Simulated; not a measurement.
# SnGe3O8: the cell at several levels of theory, part 2 of 3


Plane waves.

**3. r2SCAN: cell and atoms**

Start: the result of step 2.

File input.yaml:

```yaml
crystal:
  lattice:
    - [3.7680243164, 0.0, 0.0]
    - [0.0, 5.9823989425, 0.0]
    - [0.0, 0.0, 6.5228727175]
  atoms:
    - { symbol: Ge, position: [0.5, 0.2468393418, 0.5745830914] }
    - { symbol: Ge, position: [0.0, 0.0, -0.0870234138] }
    - { symbol: O, position: [0.5, 0.0, 0.4165856326] }
    - { symbol: O, position: [0.0, 0.2231026487, 0.0947501971] }
    - { symbol: O, position: [0.0, 0.2403805686, 0.6729355326] }
    - { symbol: O, position: [0.5, 0.0, 0.817630671] }
    - { symbol: Ge, position: [0.5, 0.7531606582, 0.5745830914] }
    - { symbol: Sn, position: [0.0, 0.5, -0.0620740899] }
    - { symbol: O, position: [0.5, 0.5, 0.4191381847] }
    - { symbol: O, position: [0.0, 0.7768973513, 0.0947501971] }
    - { symbol: O, position: [0.0, 0.7596194314, 0.6729355326] }
    - { symbol: O, position: [0.5, 0.5, 0.8112053733] }
kpoints:
  mp_grid: { grid: [6, 4, 4] }
hamiltonian:
  xc: r2scan
scf:
  occupations: { method: fermi_dirac, width: 0.02 }
relax:
  f_tol: 0.005
  cell: {}
```

Standard output:

```text
Engine: dft, x86_64-unknown-linux-gnu
Pseudopotentials: kind: paw
Pseudopotential: Ge, paw, valence charge 14, recommended cutoff 500 eV (meta_gga), Ge.paw
Pseudopotential: O, paw, valence charge 6, recommended cutoff 500 eV (meta_gga), O.paw
Pseudopotential: Sn, paw, valence charge 14, recommended cutoff 500 eV (meta_gga), Sn.paw
Functional definition: r2SCAN
  parameter k0 = 0.174
  parameter k1 = 0.065
  parameter a1 = 4.9479
  exchange = r2scan_x(k0 = k0, k1 = k1, a1 = a1)
  correlation = r2scan_c
Crystal: 12 atoms, lattice volume = 147.037 Å³
Basis set: ecut = 500 eV, 3699 PW (Γ), exchange–correlation on 120×180×192 points (64 copies of the dense FFT grid, shifted against one another)
Bands: 64, of which v1, the nominal top of the filled ones, is band 52 counted from 1 (51 counted from 0)
Symmetry: 4 space group operations
Space group: Pmm2 (ITA 25), of the structure as read, at distance tolerance 5.3e-5 Å
k-points: 36 of 96 (time reversal used)
Non-local potential: Ge, projectors of the file, l = 0: 2, l = 1: 2, l = 2: 3, l = 3: 1
Non-local potential: O, projectors of the file, l = 0: 2, l = 1: 2, l = 2: 1
Non-local potential: Sn, projectors of the file, l = 0: 2, l = 1: 2, l = 2: 2, l = 3: 2
PAW form: soft (Blöchl's): semilocal exchange-correlation on the pseudo side does not see the compensation charge
PAW frozen core: Ge, regenerated for the run's functional (the file was generated under x = pbe(κ = 0.804, μ = 0.2195149727645171), c = pbe(β = 0.06672455060314922))
PAW frozen core: O, regenerated for the run's functional (the file was generated under x = pbe(κ = 0.804, μ = 0.2195149727645171), c = pbe(β = 0.06672455060314922))
PAW frozen core: Sn, regenerated for the run's functional (the file was generated under x = pbe(κ = 0.804, μ = 0.2195149727645171), c = pbe(β = 0.06672455060314922))
PAW one-centre angular grid: Ge, 590 points (default); XC on 160 Gauss nodes
PAW one-centre angular grid: O, 302 points (default); XC on 160 Gauss nodes
PAW one-centre angular grid: Sn, 590 points (default); XC on 249 of its mesh's 2787 points in the sphere
Initial density: superposition of atomic densities (neutral atoms: chi_scale 0, normalization atom), corrected by the library's trained network
Initial wavefunctions: pseudopotential atomic-orbital guess
Functional: x = r2scan, c = r2scan; τ floored in thin density (d = 2e-4 eV/Å³)
SCF iter   1: F=—  HF=-23493.825934 eV  |F-HF|=—  |Δ(HF+E_count)|=         —  Δρ=1.09e-2  dr2=1.37e-1  dr2_τ=5.24e-1  ethr=1.77e-3  ⟨swp⟩=6.4  Hψ=9149  notcnv=0  defer=24
preconditioner: auto → Resta (q_TF=auto, 2.575 Å⁻¹)  ε∞=3.1  [insulator: Δε(μ)=2.626 eV  Ē_g=21.637 eV  σ=0.020 eV  W_gap=1.00  n_scr=42 (ndim 8)  ℏωp=31.2 eV  f_vac=0.150  D(μ)=0.00/eV (n_scr^D=0)  ε∞_Penn≈3.1]
SCF iter   2: F=—  HF=-23494.029289 eV  |F-HF|=—  |Δ(HF+E_count)|=   2.03e-1  Δρ=6.02e-3  dr2=3.23e-2  dr2_τ=2.53e-3  ethr=1.31e-4  ⟨swp⟩=2.5  Hψ=4756  notcnv=0  defer=267
SCF iter   3: F=—  HF=-23494.029148 eV  |F-HF|=—  |Δ(HF+E_count)|=   1.41e-4  Δρ=2.12e-3  dr2=4.32e-3  dr2_τ=5.39e-4  ethr=3.10e-5  ⟨swp⟩=2.0  Hψ=2990  notcnv=0  defer=123
automatic band count: iteration 3 solves 60 bands in place of 64: the levels show a gap, and the empty bands left out lie too high to hold charge; the band table lists the bands solved (type scf.n_extra_bands for more)
SCF iter   4: F=—  HF=-23494.028835 eV  |F-HF|=—  |Δ(HF+E_count)|=   3.13e-4  Δρ=7.03e-4  dr2=6.39e-4  dr2_τ=1.30e-4  ethr=4.15e-6  ⟨swp⟩=2.0  Hψ=4074  notcnv=0  defer=123
SCF iter   5: F=—  HF=-23494.028930 eV  |F-HF|=—  |Δ(HF+E_count)|=   9.49e-5  Δρ=2.01e-4  dr2=3.55e-5  dr2_τ=5.21e-6  ethr=6.15e-7  ⟨swp⟩=2.0  Hψ=3129  notcnv=0  defer=123
SCF iter   6: F=—  HF=-23494.028939 eV  |F-HF|=—  |Δ(HF+E_count)|=   9.32e-6  Δρ=8.02e-5  dr2=8.02e-6  dr2_τ=8.42e-7  ethr=3.41e-8  ⟨swp⟩=2.0  Hψ=3791  notcnv=0  defer=123
SCF iter   7: F=—  HF=-23494.028942 eV  |F-HF|=—  |Δ(HF+E_count)|=   3.07e-6  Δρ=2.38e-5  dr2=7.48e-7  dr2_τ=8.48e-8  ethr=7.72e-9  ⟨swp⟩=2.0  Hψ=3477  notcnv=0  defer=123
SCF iter   8: F=—  HF=-23494.028943 eV  |F-HF|=—  |Δ(HF+E_count)|=   1.17e-7  Δρ=1.21e-5  dr2=1.79e-7  dr2_τ=2.42e-8  ethr=9.62e-11  ⟨swp⟩=5.9  Hψ=8928  notcnv=0
SCF iter   9: F=-23494.028943 eV  HF=-23494.028943 eV  |F-HF|=6.90e-9  |Δ(HF+E_count)|=   2.82e-8  Δρ=3.53e-6  dr2=1.97e-8  dr2_τ=1.49e-9  ethr=9.62e-11  ⟨swp⟩=5.0  Hψ=7556  notcnv=0
SCF 1 converged in 9 iterations: F = -23494.028943 eV  dr2 = 1.97e-8
relax step   1: F+E_penalty+E_count = -23494.02894259 eV  Δ(F+E_penalty+E_count) = +0.000e0 eV  max|allowed force component| = 6.768e-1 eV/Å  Δτ_max = 0.0000 Å  P = -7.885 GPa  Ω = 147.037 Å³  (9 SCF iters, dr2 threshold 1.00e-7 eV, accepted)
[... from here on, the SCF cycles and remarks between the steps are left out ...]
relax step   2: F+E_penalty+E_count = -23494.23556334 eV  Δ(F+E_penalty+E_count) = -2.066e-1 eV  max|allowed force component| = 4.903e-1 eV/Å  Δτ_max = 0.0943 Å  P = -2.370 GPa  Ω = 136.886 Å³  energy of the carried Pulay correction = +6.210e-3 eV  (7 SCF iters, dr2 threshold 1.20e-6 eV, accepted)
relax step   3: F+E_penalty+E_count = -23494.28276751 eV  Δ(F+E_penalty+E_count) = -4.720e-2 eV  max|allowed force component| = 3.561e-1 eV/Å  Δτ_max = 0.0841 Å  P = +2.083 GPa  Ω = 129.204 Å³  energy of the carried Pulay correction = +1.121e-2 eV  (7 SCF iters, dr2 threshold 1.20e-6 eV, accepted)
relax step   4: F+E_penalty+E_count = -23494.22116405 eV  Δ(F+E_penalty+E_count) = +6.160e-2 eV  max|allowed force component| = 5.890e-1 eV/Å  Δτ_max = 0.1529 Å  P = -3.379 GPa  Ω = 128.333 Å³  energy of the carried Pulay correction = +1.180e-2 eV  (7 SCF iters, dr2 threshold 1.20e-6 eV, rejected (line search))
relax step   5: F+E_penalty+E_count = -23494.30133251 eV  Δ(F+E_penalty+E_count) = -1.857e-2 eV  max|allowed force component| = 1.840e-1 eV/Å  Δτ_max = 0.0352 Å  P = -1.287 GPa  Ω = 131.245 Å³  energy of the carried Pulay correction = +9.857e-3 eV  (13 SCF iters, accepted)
relax step   6: F+E_penalty+E_count = -23494.30879653 eV  Δ(F+E_penalty+E_count) = -7.464e-3 eV  max|allowed force component| = 9.968e-2 eV/Å  Δτ_max = 0.0373 Å  P = -0.221 GPa  Ω = 129.034 Å³  energy of the carried Pulay correction = +1.133e-2 eV  (6 SCF iters, dr2 threshold 1.20e-6 eV, accepted)
relax step   7: F+E_penalty+E_count = -23494.31215961 eV  Δ(F+E_penalty+E_count) = -3.363e-3 eV  max|allowed force component| = 8.072e-2 eV/Å  Δτ_max = 0.0202 Å  P = +0.131 GPa  Ω = 129.234 Å³  energy of the carried Pulay correction = +1.119e-2 eV  (6 SCF iters, dr2 threshold 1.20e-6 eV, accepted)
relax step   8: F+E_penalty+E_count = -23494.31181385 eV  Δ(F+E_penalty+E_count) = +3.458e-4 eV  max|allowed force component| = 1.366e-1 eV/Å  Δτ_max = 0.0094 Å  P = +0.023 GPa  Ω = 129.509 Å³  energy of the carried Pulay correction = +1.101e-2 eV  (6 SCF iters, dr2 threshold 4.07e-7 eV, rejected (line search))
relax step   9: F+E_penalty+E_count = -23494.31260993 eV  Δ(F+E_penalty+E_count) = -4.503e-4 eV  max|allowed force component| = 1.656e-2 eV/Å  Δτ_max = 0.0046 Å  P = +0.004 GPa  Ω = 129.349 Å³  energy of the carried Pulay correction = +1.112e-2 eV  (10 SCF iters, accepted)
relax step  10: F+E_penalty+E_count = -23494.31258313 eV  Δ(F+E_penalty+E_count) = +2.679e-5 eV  max|allowed force component| = 1.493e-2 eV/Å  Δτ_max = 0.0035 Å  P = +0.027 GPa  Ω = 129.463 Å³  energy of the carried Pulay correction = +1.104e-2 eV  (6 SCF iters, dr2 threshold 1.71e-8 eV, accepted)
relax step  11: F+E_penalty+E_count = -23494.31259138 eV  Δ(F+E_penalty+E_count) = -8.243e-6 eV  max|allowed force component| = 5.077e-3 eV/Å  Δτ_max = 0.0008 Å  P = +0.010 GPa  Ω = 129.472 Å³  energy of the carried Pulay correction = +1.103e-2 eV  (5 SCF iters, dr2 threshold 2.07e-8 eV, accepted)
relax step  12: F+E_penalty+E_count = -23494.31259300 eV  Δ(F+E_penalty+E_count) = -1.624e-6 eV  max|allowed force component| = 3.638e-3 eV/Å  Δτ_max = 0.0006 Å  P = -0.012 GPa  Ω = 129.472 Å³  energy of the carried Pulay correction = +1.103e-2 eV  (6 SCF iters, dr2 threshold 1.61e-9 eV, accepted)
relax step  13: F+E_penalty+E_count = -23494.30024958 eV  Δ(F+E_penalty+E_count) = +1.234e-2 eV  max|allowed force component| = 3.242e-3 eV/Å  Δτ_max = 0.0000 Å  P = +0.022 GPa  Ω = 129.472 Å³  stress off target by 5.18e-2 GPa  SCF on the basis re-selected at this cell (its energy is not comparable with the rows above)  (7 SCF iters)
relax step  14: F+E_penalty+E_count = -23494.30023596 eV  Δ(F+E_penalty+E_count) = +1.362e-5 eV  max|allowed force component| = 5.464e-4 eV/Å  Δτ_max = 0.0003 Å  P = -0.005 GPa  Ω = 129.493 Å³  energy of the carried Pulay correction = -1.569e-5 eV  (5 SCF iters, dr2 threshold 6.71e-9 eV, accepted)
relax step  15: F+E_penalty+E_count = -23494.30025420 eV  Δ(F+E_penalty+E_count) = -1.824e-5 eV  max|allowed force component| = 5.465e-4 eV/Å  Δτ_max = 0.0000 Å  P = -0.005 GPa  Ω = 129.493 Å³  stress off target by 9.24e-3 GPa  SCF on the basis re-selected at this cell (its energy is not comparable with the rows above)  (4 SCF iters)
basis re-selected at this cell: Δ(F+E_penalty+E_count) = -1.824e-5 eV, ΔP = -0.000 GPa vs the last step (what re-selecting the basis moved, of the pressure what is left beyond the Pulay correction that the steps carried, after the strain that the cell walked since its last selection, with what the two solves' SCF thresholds leave and, on support functions, any second-order correction that the steps lacked; it is no measure of the basis error at this ecutwfc). This SCF's stress stands 9.24e-3 GPa from its target on what of the cell is left free (relax.cell.stress_tol is 5.00e-2 GPa) and its largest allowed force component is 5.46e-4 eV/Å (relax.f_tol is 5.00e-3 eV/Å): within both
SCF converged after 4 iterations
Free energy (F): -23494.300254 eV
Harris-Foulkes:  -23494.300254 eV  (|F-HF|=2.55e-11)
Internal energy: -23494.300254 eV  (E = F + TS)
E sigma→0 (E₀):  -23494.300254 eV
Fermi energy:    9.337765 eV
--- Per-component energies (eV) ---
  E_band       = -555.450717
  E_kinetic    = 1940.396167
  E_local      = -10788.433120  (includes V_loc(G=0)·N_el)
  E_nonlocal   = 1631.281337
  E_hartree    = 4713.581886
  E_xc         = -1163.526470
  E_vxc        = -1146.319507  (∫ρ·V_xc dr)
  E_paw        = -11575.677695  (= ΣΔE_a)
  E_vpaw       = -1690.791900  (= ΣTr[D̂ρ^β])
  E_aug_tail   = 0.008109  (compensation charges beyond the density's cutoff)
  E_vtau       = 71.244220  (kinetic-family band-sum trace: ∫τ·v_τ [+ j·A + Jᵃ·Aᵃ] dr)
  E_ewald      = -8249.152964
  E_core_change = -2.777505  (= ΣΔE_core)
  E_smearing   = -0.000000  (= −TS)
  E_closure    = -0.000000  (closes the sum)
  Σ components = -23494.300254   (vs F -23494.300254, Δ=0.00e0)
--- Forces (eV/Å), atoms counted from 1 ---
  atom   1  Ge     0.00000000     0.00037002    -0.00004953
  atom   2  Ge     0.00000000     0.00000000     0.00001603
  atom   3  O     -0.00000000     0.00000000    -0.00030686
  atom   4  O     -0.00000000     0.00039418     0.00030289
  atom   5  O     -0.00000000     0.00002743    -0.00017999
  atom   6  O      0.00000000     0.00000000     0.00004224
  atom   7  Ge     0.00000000    -0.00037002    -0.00004953
  atom   8  Sn    -0.00000000    -0.00000000     0.00007207
  atom   9  O      0.00000000     0.00000000    -0.00052115
  atom  10  O     -0.00000000    -0.00039418     0.00030289
  atom  11  O      0.00000000    -0.00002743    -0.00017999
  atom  12  O      0.00000000     0.00000000     0.00054606
  max |Σ_I F_I| component: 4.86e-6 eV/Å
--- Stress (GPa, compression-positive) ---
       -0.003655       0.000000       0.000000
        0.000000      -0.009240       0.000000
        0.000000       0.000000      -0.001092
  P = ⅓ Tr σ = -0.0047 GPa (-0.047 kbar)
--- Band table (eV; the first three rows and the last of 36) ---
  k-point 0: bands = ["-16.7422", "-16.7088", "-16.5889", "-16.4781", "-16.4751", "-16.4584", "-16.4504", "-16.3486", "-16.3273", "-16.3082", "-16.2970", "-16.2887", "-16.0327", "-15.9960", "-15.9695", "-13.5815", "-13.0828", "-13.0351", "-12.6243", "-12.5977", "-12.3965", "-10.8876", "-10.7954", "-10.5174", "-9.8271", "-9.4239", "-8.7620", "-8.7229", "0.3082", "0.9450", "1.3375", "1.6461", "2.6898", "3.1433", "3.2143", "3.5622", "3.8305", "4.2639", "4.6689", "5.3262", "5.4235", "5.8096", "5.8276", "6.3738", "6.5535", "6.9246", "7.0894", "7.1889", "7.3778", "7.4733", "7.8848", "7.9191", "10.5463", "12.7630", "12.7996", "13.3742", "15.6346", "16.6485", "17.8342", "18.8492", "18.9811", "19.0179", "19.8772", "20.3178"]
[... 3 lines left out ...]
--- Relaxed structure (13 steps of the walk, 11 accepted, 2 SCFs on fresh bases) ---
  F+E_penalty+E_count = -23494.30025420 eV   max|allowed force component| = 5.465e-4 eV/Å   (the final SCF, on the basis selected at the relaxed cell)
  cell:  # Å, volume = 129.4933 Å³
    - [3.6404982280939353, -8.256290319627946e-19, 2.633325612023079e-17]
    - [-1.3108307784039218e-18, 6.006012770520662, -1.7925487431827568e-32]
    - [4.558581991150797e-17, -1.9544947443457327e-32, 5.922433553558769]
  atoms:
    - { symbol: Ge, position: [0.5, 0.24739656869934623, 0.5552057658425563] }
    - { symbol: Ge, position: [-1.5657353956487881e-18, -1.2129329696255998e-20, -0.07072996845822682] }
    - { symbol: O, position: [0.5, -1.2129329696257025e-20, 0.3931037324685046] }
    - { symbol: O, position: [-2.637230831511828e-18, 0.22233324863898196, 0.12289954853308702] }
    - { symbol: O, position: [7.991188005429626e-19, 0.2408982094458588, 0.6641449467386427] }
    - { symbol: O, position: [0.5, -1.2129329696256106e-20, 0.827803447731581] }
    - { symbol: Ge, position: [0.5, 0.752603431300654, 0.5552057658425563] }
    - { symbol: Sn, position: [-2.3873613793814123e-18, 0.49999999999999994, -0.03723059319288681] }
    - { symbol: O, position: [0.5, 0.49999999999999994, 0.38789272121272966] }
    - { symbol: O, position: [-2.7728509503128133e-18, 0.7776667513610179, 0.12289954853308702] }
    - { symbol: O, position: [8.903619867193891e-19, 0.7591017905541411, 0.6641449467386427] }
    - { symbol: O, position: [0.5, 0.49999999999999994, 0.8146601381097269] }
```

Wall time 64 s (1 × NVIDIA H100 80GB HBM3 with 2 threads of AMD EPYC 7R13 (Zen 3), shared host); peak host memory 1.4 GiB.

The steps:

| step | energy change (meV/atom) | largest force (eV/Å) | pressure (GPa) | volume (Å³/atom) |
| --- | --- | --- | --- | --- |
| 1 | 0.0 | 0.6768 | -7.89 | 12.253 |
| 2 | -17.2 | 0.4904 | -2.37 | 11.407 |
| 3 | -21.2 | 0.3561 | 2.08 | 10.767 |
| 4* | -16.0 | 0.5890 | -3.38 | 10.694 |
| 5 | -22.7 | 0.1840 | -1.29 | 10.937 |
| 6 | -23.3 | 0.0997 | -0.22 | 10.753 |
| 7 | -23.6 | 0.0807 | 0.13 | 10.770 |
| 8* | -23.6 | 0.1366 | 0.02 | 10.792 |
| 9 | -23.6 | 0.0166 | 0.00 | 10.779 |
| 10 | -23.6 | 0.0149 | 0.03 | 10.789 |
| 11 | -23.6 | 0.0051 | 0.01 | 10.789 |
| 12 | -23.6 | 0.0036 | -0.01 | 10.789 |
| 13 | -22.6 | 0.0032 | 0.02 | 10.789 |
| 14 | -22.6 | 0.0005 | 0.00 | 10.791 |
| 15 | -22.6 | 0.0005 | 0.00 | 10.791 |

A star marks a trial step that the optimiser took back.

Step 13 solves the same cell on a plane-wave basis chosen anew, so the energy can jump there without a move.

The table lists every geometry solved, with passes on a fresh basis, whose energies don't compare exactly with the rows above.

Edges and angles are those of the input's own cell, so that the axes keep their names.

|  | before | after | change |
| --- | --- | --- | --- |
| a (Å) | 3.768 | 3.640 | -3.38 % |
| b (Å) | 5.982 | 6.006 | +0.39 % |
| c (Å) | 6.523 | 5.922 | -9.21 % |
| α (°) | 90.000 | 90.000 | +0.00 % |
| β (°) | 90.000 | 90.000 | +0.00 % |
| γ (°) | 90.000 | 90.000 | +0.00 % |
| volume (Å³/atom) | 12.253 | 10.791 | -11.93 % |
| shortest distance (Å) | 1.785 | 1.760 | -1.41 % |
| space group | Pmm2 | Pmm2 | same |

[end of part 2 of 3]
